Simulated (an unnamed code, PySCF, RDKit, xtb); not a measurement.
# C5H7NS2: which of the isomers drawn lies lowest?, part 2 of 3

Which of a sample of isomers of C5H7NS2 is the most stable in the gas at 298.15 K, and what are its properties? The sample is small against all isomers, and the most stable one of this formula need not be in it.

xtb, the unnamed code and PySCF; isolated molecules. The steps go on from the part before.

### Step 6. After refinement

| label | spin | r2SCAN-D4/def2-SVP (kcal/mol) | B3LYP-D3(BJ)/def2-SVP, relaxed (kcal/mol) | time |
| --- | --- | --- | --- | --- |
| c601a | singlet | 0.0 | 0.0 | 67 s |
| c325a | singlet | 1.1 | 2.1 | 40 s |
| c020a | singlet | 1.9 | 3.7 | 40 s |
| c326b | singlet | 3.9 | 4.5 | 51 s |
| c410a | singlet | 5.4 | 6.5 | 35 s |
| c798a | singlet | 12.5 | 10.6 | 21 s |

c601a: Bond lengths: C1–C2 1.534 Å, C2–C3 1.500 Å, C3–C5 1.383 Å, C3–N6 1.376 Å, C4–N6 1.300 Å, C4–S7 1.737 Å, C5–S7 1.751 Å, C5–S8 1.766 Å, C1–H9 1.101 Å, C1–H10 1.102 Å, C1–H11 1.101 Å, C2–H12 1.100 Å, C2–H13 1.103 Å, C4–H14 1.093 Å, S8–H15 1.357 Å. Some angles: C1–C2–C3 112.3°, C2–C3–C5 126.3°, C2–C3–N6 119.1°, C5–C3–N6 114.5°, C3–C5–S7 109.7°, C3–C5–S8 128.0°, S7–C5–S8 122.1°, C3–N6–C4 111.9°, N6–C4–S7 115.3°, C4–S7–C5 88.6°.

c325a: Bond lengths: C1–C2 1.537 Å, C2–C3 1.497 Å, C3–C4 1.374 Å, C4–N6 1.372 Å, C5–N6 1.298 Å, C1–S7 1.831 Å, C3–S8 1.744 Å, C5–S8 1.748 Å, S7–H9 1.353 Å, C1–H10 1.101 Å, C1–H11 1.101 Å, C2–H12 1.104 Å, C2–H13 1.101 Å, C4–H14 1.092 Å, C5–H15 1.092 Å. Some angles: C1–C2–C3 113.5°, C2–C1–S7 114.4°, C2–C3–C4 128.7°, C2–C3–S8 122.5°, C4–C3–S8 108.7°, C3–C4–N6 116.4°, C4–N6–C5 111.0°, N6–C5–S8 114.9°, C3–S8–C5 89.0°, C1–C2–H12 108.4°.

c020a: Bond lengths: C1–C2 1.522 Å, C3–C4 1.378 Å, C3–N6 1.375 Å, C5–N6 1.300 Å, C2–S7 1.833 Å, C3–S7 1.769 Å, C4–S8 1.731 Å, C5–S8 1.739 Å, C1–H9 1.101 Å, C1–H10 1.103 Å, C1–H11 1.100 Å, C2–H12 1.101 Å, C2–H13 1.099 Å, C4–H14 1.088 Å, C5–H15 1.092 Å. Some angles: C1–C2–S7 114.2°, C3–C4–S8 109.8°, C4–C3–N6 115.0°, C4–C3–S7 123.7°, N6–C3–S7 121.2°, C3–N6–C5 111.2°, N6–C5–S8 115.1°, C2–S7–C3 100.6°, C4–S8–C5 88.8°, C1–C2–H12 111.7°.

c326b: Bond lengths: C1–C2 1.520 Å, C3–C4 1.378 Å, C4–N6 1.368 Å, C5–N6 1.301 Å, C2–S7 1.845 Å, C3–S7 1.756 Å, C3–S8 1.753 Å, C5–S8 1.742 Å, C1–H9 1.101 Å, C1–H10 1.103 Å, C1–H11 1.101 Å, C2–H12 1.101 Å, C2–H13 1.102 Å, C4–H14 1.091 Å, C5–H15 1.093 Å. Some angles: C1–C2–S7 114.0°, C3–C4–N6 116.3°, C4–C3–S7 127.6°, C4–C3–S8 108.7°, S7–C3–S8 123.6°, C4–N6–C5 111.0°, N6–C5–S8 115.3°, C2–S7–C3 100.8°, C3–S8–C5 88.8°, C1–C2–H12 111.8°.

### Step 7. Are they minima? Harmonic frequencies

The lowest few in one piece go on as finalists (c798a drops out). In this search the thermal terms come from GFN2-xTB at its own nearest minimum. The first, c601a:

Input file start.xyz:

```xyz
15
c601a
C      1.765220    -0.487891     2.183218
C      0.953256    -0.819750     0.925347
C      0.011531     0.285395     0.549096
C     -1.753507     1.571466     0.933023
C      0.103598     1.094930    -0.568157
N     -1.045577     0.577312     1.380767
S     -1.192740     2.271344    -0.554307
S      1.366433     1.104395    -1.802123
H      1.093288    -0.256370     3.023683
H      2.411357     0.388116     2.013944
H      2.405763    -1.335110     2.473657
H      1.622088    -1.025157     0.077014
H      0.354256    -1.728538     1.105096
H     -2.646526     1.958079     1.430798
H      0.682004     0.443136    -2.769977
```

The run is started by

```bash
$ xtb start.xyz --gfn 2 --ohess tight
```

The log of the run, shortened:

```text
[...]
         ::                     SUMMARY                     ::
         :::::::::::::::::::::::::::::::::::::::::::::::::::::
         :: total energy             -23.681474122640 Eh    ::
         :: gradient norm              0.000073447001 Eh/a0 ::
         :: HOMO-LUMO gap              3.001395591684 eV    ::
         ::.................................................::
         :: SCC energy               -23.963847815166 Eh    ::
         :: -> isotropic ES            0.010485717798 Eh    ::
         :: -> anisotropic ES          0.002957769856 Eh    ::
         :: -> anisotropic XC          0.013814977192 Eh    ::
         :: -> dispersion             -0.013983222221 Eh    ::
         :: repulsion energy           0.282373692527 Eh    ::
         :: add. restraining           0.000000000000 Eh    ::
         :: total charge              -0.000000000000 e     ::
         :::::::::::::::::::::::::::::::::::::::::::::::::::::
[...]
          | TOTAL ENERGY              -23.681474122638 Eh   |
          | TOTAL ENTHALPY            -23.563640374048 Eh   |
          | TOTAL FREE ENERGY         -23.608162090465 Eh   |
          | GRADIENT NORM               0.000073462120 Eh/α |
[...]
```

### Step 8. Thermal terms of the finalists

As xtb prints them, at 298.15 K, with its own treatment of low modes:

| label | SMILES | spin | lowest mode (cm⁻¹) | zero-point (kcal/mol) | G − E (kcal/mol) |
| --- | --- | --- | --- | --- | --- |
| c601a | CCc1ncsc1S | singlet | 25 | 67.7 | 46.0 |
| c325a | SCCc1cncs1 | singlet | 30 | 67.8 | 46.3 |
| c020a | CCSc1cscn1 | singlet | 36 | 69.0 | 47.5 |
| c326b | CCSc1cncs1 | singlet | 28 | 69.0 | 47.6 |
| c410a | CSc1ccc(N)s1 | singlet | 31 | 68.1 | 46.4 |

### Step 9. Last filter: a higher level

Each finalist gets a single point at CCSD(T)/def2-SVP + MP2/def2-TZVPP - MP2/def2-SVP.

c601a, CCSD(T)/def2-SVP:

Input file input.yaml:

```yaml
basis:
  gaussian: {orbitals: def2-SVP}
crystal:
  periodic: [false, false, false]
  atoms:
    - {symbol: C, position_ang: [1.765220, -0.487891, 2.183218]}
    - {symbol: C, position_ang: [0.953256, -0.819750, 0.925347]}
    - {symbol: C, position_ang: [0.011531, 0.285395, 0.549096]}
    - {symbol: C, position_ang: [-1.753507, 1.571466, 0.933023]}
    - {symbol: C, position_ang: [0.103598, 1.094930, -0.568157]}
    - {symbol: N, position_ang: [-1.045577, 0.577312, 1.380767]}
    - {symbol: S, position_ang: [-1.192740, 2.271344, -0.554307]}
    - {symbol: S, position_ang: [1.366433, 1.104395, -1.802123]}
    - {symbol: H, position_ang: [1.093288, -0.256370, 3.023683]}
    - {symbol: H, position_ang: [2.411357, 0.388116, 2.013944]}
    - {symbol: H, position_ang: [2.405763, -1.335110, 2.473657]}
    - {symbol: H, position_ang: [1.622088, -1.025157, 0.077014]}
    - {symbol: H, position_ang: [0.354256, -1.728538, 1.105096]}
    - {symbol: H, position_ang: [-2.646526, 1.958079, 1.430798]}
    - {symbol: H, position_ang: [0.682004, 0.443136, -2.769977]}
correlation: {method: ccsd_t, frozen_orbitals: {C: 1, S: 5, "N": 1, H: 0}}
```

The run is started by

```bash
$ dft run input.yaml --threads 4 --pin off --max-ram 7830MiB --events-out events.jsonl --progress --plain --runs-dir runs
```

The log of the run, shortened:

```text
Warning: RAYON_NUM_THREADS=4 ignored (pool sized by the plan → 4); use --threads N
Functional definition: HF
  name "HF"
[...]
1559 factors; integrals over basis functions are off by at most 1.2e-3 eV
[...]
mean field -28367.02309773 eV, -1042.4688709829 hartree, gradient 1.6e-6 eV, S^2 0.000000; 0 other end points of the search recorded, 0 dependent functions left out; unrestricted orbitals would lower it
16 core orbitals not correlated: weight in the atoms' cores, before any rotation towards them, 1.000 or more for the frozen orbitals, at most 0.000 for the correlated occupied ones
reference -28367.02309773 eV, -1042.4688709829 hartree; 22, 22 occupied and 117, 117 virtual orbitals, 1559 factors
second order -30.07714291 eV of doubles, -0.00000000 eV of singles
cycle   1  -30.58097671 eV  change   -5.0e-1 eV  update   1.4e-1
[...]
cycle  10  -31.69912158 eV  change    3.4e-5 eV  update   2.6e-5
perturbative correction -1.31782451 eV, -0.0484291575 hartree
Total energy: -28400.04004383 eV, -1043.6822213720 hartree
```

Wall time 44 s (4 threads of Arm Neoverse V1, shared host); peak memory 1.5 GiB.

### Step 10. c601a at MP2/def2-TZVPP

Input file input.yaml:

```yaml
crystal:
  periodic: [false, false, false]
  atoms:
    - symbol: C
      position_ang: [1.765220, -0.487891, 2.183218]
    - symbol: C
      position_ang: [0.953256, -0.819750, 0.925347]
    - symbol: C
      position_ang: [0.011531, 0.285395, 0.549096]
    - symbol: C
      position_ang: [-1.753507, 1.571466, 0.933023]
    - symbol: C
      position_ang: [0.103598, 1.094930, -0.568157]
    - symbol: "N"
      position_ang: [-1.045577, 0.577312, 1.380767]
    - symbol: S
      position_ang: [-1.192740, 2.271344, -0.554307]
    - symbol: S
      position_ang: [1.366433, 1.104395, -1.802123]
    - symbol: H
      position_ang: [1.093288, -0.256370, 3.023683]
    - symbol: H
      position_ang: [2.411357, 0.388116, 2.013944]
    - symbol: H
      position_ang: [2.405763, -1.335110, 2.473657]
    - symbol: H
      position_ang: [1.622088, -1.025157, 0.077014]
    - symbol: H
      position_ang: [0.354256, -1.728538, 1.105096]
    - symbol: H
      position_ang: [-2.646526, 1.958079, 1.430798]
    - symbol: H
      position_ang: [0.682004, 0.443136, -2.769977]
basis:
  gaussian: {orbitals: def2-TZVPP}
correlation: {method: mp2, frozen_orbitals: {C: 1, S: 5, "N": 1, H: 0}}
```

The run is started by

```bash
$ dft run input.yaml --threads 4 --pin off --max-ram 7830MiB --events-out events.jsonl --progress --plain --runs-dir runs
```

The log of the run, shortened:

```text
Warning: RAYON_NUM_THREADS=4 ignored (pool sized by the plan → 4); use --threads N
[... 2 set-up lines as earlier in the session ...]
[...]
2188 factors; integrals over basis functions are off by at most 9.6e-4 eV
[...]
mean field -28382.11835222 eV, -1043.0236113532 hartree, gradient 1.8e-6 eV, S^2 0.000000; 0 other end points of the search recorded, 0 dependent functions left out; unrestricted orbitals would lower it
16 core orbitals not correlated: weight in the atoms' cores, before any rotation towards them, 1.000 or more for the frozen orbitals, at most 0.000 for the correlated occupied ones
reference -28382.11835222 eV, -1043.0236113532 hartree; 22, 22 occupied and 330, 330 virtual orbitals, 2188 factors
second order -37.33890297 eV of doubles, -0.00000000 eV of singles
Total energy: -28419.45725518 eV, -1044.3957907280 hartree
```

Wall time 14 s (4 threads of Arm Neoverse V1, shared host); peak memory 1.5 GiB.

### Step 11. c325a at CCSD(T)/def2-SVP

Input file input.yaml:

```yaml
crystal:
  periodic: [false, false, false]
  atoms:
    - symbol: C
      position_ang: [-0.515527, 2.135782, -1.468839]
    - symbol: C
      position_ang: [0.103352, 0.780556, -1.091630]
    - symbol: C
      position_ang: [-0.383137, 0.246719, 0.219457]
    - symbol: C
      position_ang: [0.263575, 0.226578, 1.431578]
    - symbol: C
      position_ang: [-1.644861, -0.613764, 2.132913]
    - symbol: N
      position_ang: [-0.450169, -0.261605, 2.496534]
    - symbol: S
      position_ang: [-0.083547, 3.505222, -0.333067]
    - symbol: S
      position_ang: [-1.997722, -0.376850, 0.437225]
    - symbol: H
      position_ang: [-0.665659, 2.974483, 0.767049]
    - symbol: H
      position_ang: [-0.139210, 2.458428, -2.451382]
    - symbol: H
      position_ang: [-1.610605, 2.053718, -1.548589]
    - symbol: H
      position_ang: [-0.113867, 0.060527, -1.899845]
    - symbol: H
      position_ang: [1.197813, 0.885961, -1.036660]
    - symbol: H
      position_ang: [1.288065, 0.574482, 1.576750]
    - symbol: H
      position_ang: [-2.398648, -1.035029, 2.802022]
basis:
  gaussian: {orbitals: def2-SVP}
correlation: {method: ccsd_t, frozen_orbitals: {C: 1, S: 5, "N": 1, H: 0}}
```

The run is started by

```bash
$ dft run input.yaml --threads 4 --pin off --max-ram 7830MiB --events-out events.jsonl --progress --plain --runs-dir runs
```

The log of the run, shortened:

```text
Warning: RAYON_NUM_THREADS=4 ignored (pool sized by the plan → 4); use --threads N
[... 2 set-up lines as earlier in the session ...]
[...]
1560 factors; integrals over basis functions are off by at most 1.3e-3 eV
[...]
mean field -28366.93186556 eV, -1042.4655182623 hartree, gradient 1.4e-6 eV, S^2 0.000000; 0 other end points of the search recorded, 0 dependent functions left out; unrestricted orbitals would lower it
16 core orbitals not correlated: weight in the atoms' cores, before any rotation towards them, 1.000 or more for the frozen orbitals, at most 0.000 for the correlated occupied ones
reference -28366.93186556 eV, -1042.4655182623 hartree; 22, 22 occupied and 117, 117 virtual orbitals, 1560 factors
second order -30.03345121 eV of doubles, -0.00000000 eV of singles
cycle   1  -30.58936989 eV  change   -5.6e-1 eV  update   1.4e-1
[...]
cycle  10  -31.67795846 eV  change    3.0e-5 eV  update   2.2e-5
perturbative correction -1.30461998 eV, -0.0479439001 hartree
Total energy: -28399.91444400 eV, -1043.6776056637 hartree
```

Wall time 44 s (4 threads of Arm Neoverse V1, shared host); peak memory 1.5 GiB.

For c601a, c325a, c020a, c326b, c410a the log finds that unrestricted Hartree-Fock orbitals lie lower, a sign to watch the closed-shell reference there.

### Step 12. Free energies and the winner

Energies in kcal/mol from c601a; G adds the thermal terms to the CCSD(T)/def2-SVP + MP2/def2-TZVPP - MP2/def2-SVP energy. The columns left of the relaxed level are at the tight-binding geometries.

| label | SMILES | spin | GFN2-xTB | HF/STO-3G | r2SCAN-D4/def2-SVP | B3LYP-D3(BJ)/def2-SVP | HF/def2-SVP | MP2/def2-SVP | CCSD(T)/def2-SVP + MP2/def2-TZVPP - MP2/def2-SVP | G | share at equilibrium | T1 |
| --- | --- | --- | --- | --- | --- | --- | --- | --- | --- | --- | --- | --- |
| c601a | CCc1ncsc1S | singlet | 0.0 | 0.0 | 0.0 | 0.0 | 0.0 | 0.0 | 0.0 | 0.0 | 98.0 % | 0.014 |
| c325a | SCCc1cncs1 | singlet | 3.2 | 7.7 | 1.1 | 2.1 | 2.1 | 3.1 | 2.0 | 2.3 | 2.0 % | 0.012 |
| c020a | CCSc1cscn1 | singlet | 3.7 | -1.1 | 1.9 | 3.7 | 6.0 | 5.4 | 2.8 | 4.4 | 0.1 % | 0.013 |
| c326b | CCSc1cncs1 | singlet | 6.1 | 0.9 | 3.9 | 4.5 | 6.4 | 6.0 | 3.6 | 5.1 | < 0.1 % | 0.013 |
| c410a | CSc1ccc(N)s1 | singlet | 15.6 | 12.0 | 5.4 | 6.5 | 7.4 | 10.7 | 6.9 | 7.3 | < 0.1 % | 0.013 |

Lowest found: c601a, `CCc1ncsc1S`, a singlet. Bond lengths: C1–C2 1.534 Å, C2–C3 1.500 Å, C3–C5 1.383 Å, C3–N6 1.376 Å, C4–N6 1.300 Å, C4–S7 1.737 Å, C5–S7 1.751 Å, C5–S8 1.766 Å, C1–H9 1.101 Å, C1–H10 1.102 Å, C1–H11 1.101 Å, C2–H12 1.100 Å, C2–H13 1.103 Å, C4–H14 1.093 Å, S8–H15 1.357 Å. Some angles: C1–C2–C3 112.3°, C2–C3–C5 126.3°, C2–C3–N6 119.1°, C5–C3–N6 114.5°, C3–C5–S7 109.7°, C3–C5–S8 128.0°, S7–C5–S8 122.1°, C3–N6–C4 111.9°, N6–C4–S7 115.3°, C4–S7–C5 88.6°.

```xyz
15

C     1.7652   -0.4879    2.1832
C     0.9533   -0.8197    0.9253
C     0.0115    0.2854    0.5491
C    -1.7535    1.5715    0.9330
C     0.1036    1.0949   -0.5682
N    -1.0456    0.5773    1.3808
S    -1.1927    2.2713   -0.5543
S     1.3664    1.1044   -1.8021
H     1.0933   -0.2564    3.0237
H     2.4114    0.3881    2.0139
H     2.4058   -1.3351    2.4737
H     1.6221   -1.0252    0.0770
H     0.3543   -1.7285    1.1051
H    -2.6465    1.9581    1.4308
H     0.6820    0.4431   -2.7700
```

### Step 13. Density, orbitals and dipole (PBE0/def2-SVPD)

Input file input.yaml:

```yaml
crystal:
  periodic: [false, false, false]
  atoms:
    - {symbol: C, position_ang: [1.765220, -0.487891, 2.183218]}
    - {symbol: C, position_ang: [0.953256, -0.819750, 0.925347]}
    - {symbol: C, position_ang: [0.011531, 0.285395, 0.549096]}
    - {symbol: C, position_ang: [-1.753507, 1.571466, 0.933023]}
    - {symbol: C, position_ang: [0.103598, 1.094930, -0.568157]}
    - {symbol: N, position_ang: [-1.045577, 0.577312, 1.380767]}
    - {symbol: S, position_ang: [-1.192740, 2.271344, -0.554307]}
    - {symbol: S, position_ang: [1.366433, 1.104395, -1.802123]}
    - {symbol: H, position_ang: [1.093288, -0.256370, 3.023683]}
    - {symbol: H, position_ang: [2.411357, 0.388116, 2.013944]}
    - {symbol: H, position_ang: [2.405763, -1.335110, 2.473657]}
    - {symbol: H, position_ang: [1.622088, -1.025157, 0.077014]}
    - {symbol: H, position_ang: [0.354256, -1.728538, 1.105096]}
    - {symbol: H, position_ang: [-2.646526, 1.958079, 1.430798]}
    - {symbol: H, position_ang: [0.682004, 0.443136, -2.769977]}
basis:
  gaussian: {orbitals: def2-SVPD}
hamiltonian: {xc: pbe0}
output: {forces: true, orbitals: {seedname: orbitals}}
```

The run is started by

```bash
$ dft run input.yaml --threads 4 --pin off --max-ram 7830MiB --events-out events.jsonl --progress --plain --runs-dir runs
```

The log of the run, shortened:

```text
Warning: RAYON_NUM_THREADS=4 ignored (pool sized by the plan → 4); use --threads N
Functional definition: PBE0
  name "PBE0"
[...]
2018 factors; their error is unknown
[...]
mean field -28433.18621976 eV, -1044.9003208702 hartree, gradient 6.7e-5 eV, S^2 0.000000; 0 other end points of the search recorded, 0 dependent functions left out
[...]
reference -28433.18627142 eV, -1044.9003227687 hartree; 38, 38 occupied and 192, 192 virtual orbitals, 2018 factors
[...]
Atom 10 at     2.405763    -1.335110     2.473657 Å, force    -0.056329     0.048913    -0.036283 eV/Å
Atom 11 at     1.622088    -1.025157     0.077014 Å, force    -0.037975     0.008892     0.037879 eV/Å
Atom 12 at     0.354256    -1.728538     1.105096 Å, force     0.027536     0.055804    -0.022424 eV/Å
Atom 13 at    -2.646526     1.958079     1.430798 Å, force     0.063373    -0.029266    -0.034990 eV/Å
Atom 14 at     0.682004     0.443136    -2.769977 Å, force     0.050066     0.036911     0.049535 eV/Å
Dipole moment:    -0.096297    -0.036665    -0.142734 e Å
```

It took 8.4 s on 4 threads of Arm Neoverse V1, shared host; peak memory 0.91 GiB.

### Step 14. Electronic excitations (TD-PBE0/def2-SVPD)

An in-house driver calls PySCF's response routines at TD-PBE0/def2-SVPD; it has no typed input.

The log of the run:

```text
coarse grid: 14080 points
cycle   1  E = -1044.7563448426  dE =  1.125e+00  |g| = 3.685e-01  |ddm| = 7.216e+00
cycle   2  E = -1044.7015559299  dE =  5.479e-02  |g| = 6.058e-01  |ddm| = 2.514e+00
cycle   3  E = -1044.7917546993  dE = -9.020e-02  |g| = 1.164e-01  |ddm| = 1.918e+00
cycle   4  E = -1044.7948291585  dE = -3.074e-03  |g| = 4.010e-02  |ddm| = 3.176e-01
cycle   5  E = -1044.7952218030  dE = -3.926e-04  |g| = 1.180e-02  |ddm| = 1.323e-01
cycle   6  E = -1044.7952511543  dE = -2.935e-05  |g| = 5.897e-03  |ddm| = 3.570e-02
cycle   7  E = -1044.7952603884  dE = -9.234e-06  |g| = 1.205e-03  |ddm| = 1.477e-02
final grid: 128128 points
cycle   8  E = -1044.9003830110  dE = -2.608e-05  |g| = 9.368e-03  |ddm| = 1.258e-01
cycle   9  E = -1044.9003400459  dE =  4.297e-05  |g| = 1.527e-02  |ddm| = 5.406e-02
cycle  10  E = -1044.9004047512  dE = -6.471e-05  |g| = 2.915e-03  |ddm| = 4.348e-02
cycle  11  E = -1044.9004069132  dE = -2.162e-06  |g| = 4.004e-04  |ddm| = 8.025e-03
cycle  12  E = -1044.9004069520  dE = -3.878e-08  |g| = 1.481e-04  |ddm| = 1.311e-03
cycle  13  E = -1044.9004069574  dE = -5.382e-09  |g| = 4.848e-05  |ddm| = 4.632e-04
cycle  14  E = -1044.9004069579  dE = -4.977e-10  |g| = 2.459e-05  |ddm| = 1.428e-04
converged SCF energy = -1044.9004069579

Static polarisability (au): isotropic 105.193, principal 74.789 119.043 121.747

Singlet excitations
state   eV       nm        f      main configurations
  1   4.7490    261.1   0.01029   H-1->L 0.57, H->L 0.37
  2   5.2746    235.1   0.11517   H->L 0.56, H-1->L 0.28
  3   5.4661    226.8   0.01167   H-3->L 0.45, H-2->L 0.32, H-1->L 0.10
  4   5.7181    216.8   0.00294   H->L+1 0.88
  5   5.9444    208.6   0.02845   H-3->L 0.28, H-1->L+1 0.25, H-2->L 0.22
  6   6.0509    204.9   0.01540   H-2->L 0.27, H-1->L+1 0.23, H->L+2 0.18
  7   6.2704    197.7   0.01069   H->L+2 0.57, H-1->L+1 0.33
  8   6.3164    196.3   0.01591   H->L+3 0.56, H-1->L+3 0.15

Triplet excitations (Tamm-Dancoff, eV): 3.5432 4.4923 4.7480
```

The roots found:

| excited state | energy (eV) | strength |
| --- | --- | --- |
| 1 | 4.749 | 0.0103 |
| 2 | 5.275 | 0.1152 |
| 3 | 5.466 | 0.0117 |
| 4 | 5.718 | 0.0029 |
| 5 | 5.944 | 0.0284 |
| 6 | 6.051 | 0.0154 |
| 7 | 6.270 | 0.0107 |
| 8 | 6.316 | 0.0159 |

(Continued in part 3 of 3.)
